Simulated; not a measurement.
Task: energies of removing a hydrogen of GaH8NSi, SMILES [SiH3][NH2+][GaH3-], with the program, Python API. Give the script and its output. Level of theory (for the species named): Hartree-Fock, def2-SVPD basis, multiplicity 1.

The script reads `gah8nsi.xyz`:
```text
11

Si   -0.96750    0.93930   -0.52990
N    -0.52540   -0.66750   -0.05370
Ga    1.25620   -0.60850    0.54530
H    -2.33370    0.96610   -1.01820
H    -0.14270    1.45370   -1.64430
H    -0.91380    1.90930    0.60860
H    -1.12500   -0.99430    0.71500
H    -0.56790   -1.28610   -0.88150
H     1.40420    0.40400    1.86110
H     2.24400   -0.08510   -0.60550
H     1.73690   -2.08800    1.02360
```

The script, `gah8nsi.py`:
```python
"""X-H bond energies of GaH8NSi without relaxation."""

import dft as az


def energy(molecule, charge=0, unpaired=0):
    calc = (
        molecule.calculation()
        .basis(gaussian="def2-SVPD")
        .functional("hf")
        .scf(lower_state_search="light")
    )
    if charge:
        calc = calc.charge(charge)
    if unpaired:
        calc = calc.spin("collinear", total=unpaired)
    return calc.run(threads=1).report["free_energy_ev"]

def without(molecule, index):
    rest = az.Crystal.molecule()
    for i, site in enumerate(molecule.cartesian_sites):
        if i != index:
            rest = rest.atom(site.symbol, site.position_ang)
    return rest


def main() -> None:
    mol = az.Crystal.molecule_from_extxyz("gah8nsi.xyz")

    whole = energy(mol, 0)
    hydrogen = energy(az.Crystal.molecule().atom("H", (0, 0, 0)), 0, 1)
    print(f"E(molecule) = {whole:.5f} eV, E(H) = {hydrogen:.5f} eV")
    for index in [5, 7, 10]:
        radical = energy(without(mol, index), 0, 1)
        print(f"H{index}: homolysis {96.485332 * (radical + hydrogen - whole):.1f} kJ/mol")


if __name__ == "__main__":
    main()
```

```console
$ python gah8nsi.py
E(molecule) = -61793.89318 eV, E(H) = -13.58606 eV
H5: homolysis 321.6 kJ/mol
H7: homolysis 403.1 kJ/mol
H10: homolysis 277.1 kJ/mol
```

Notes:
- These settings explore the input space; basis and method may be short of convergence.
- The geometry is a force-field or estimated start, not a minimum of this method, and the basis set is short of its limit. All parts are taken at fixed geometry, without zero-point energy.
- Hartree-Fock leaves correlation out, so bond, atomisation and ionisation energies come out well too low.
- It ran for 26 s on 1 thread of Arm Neoverse V1 (shared host), peak memory 0.46 GiB.
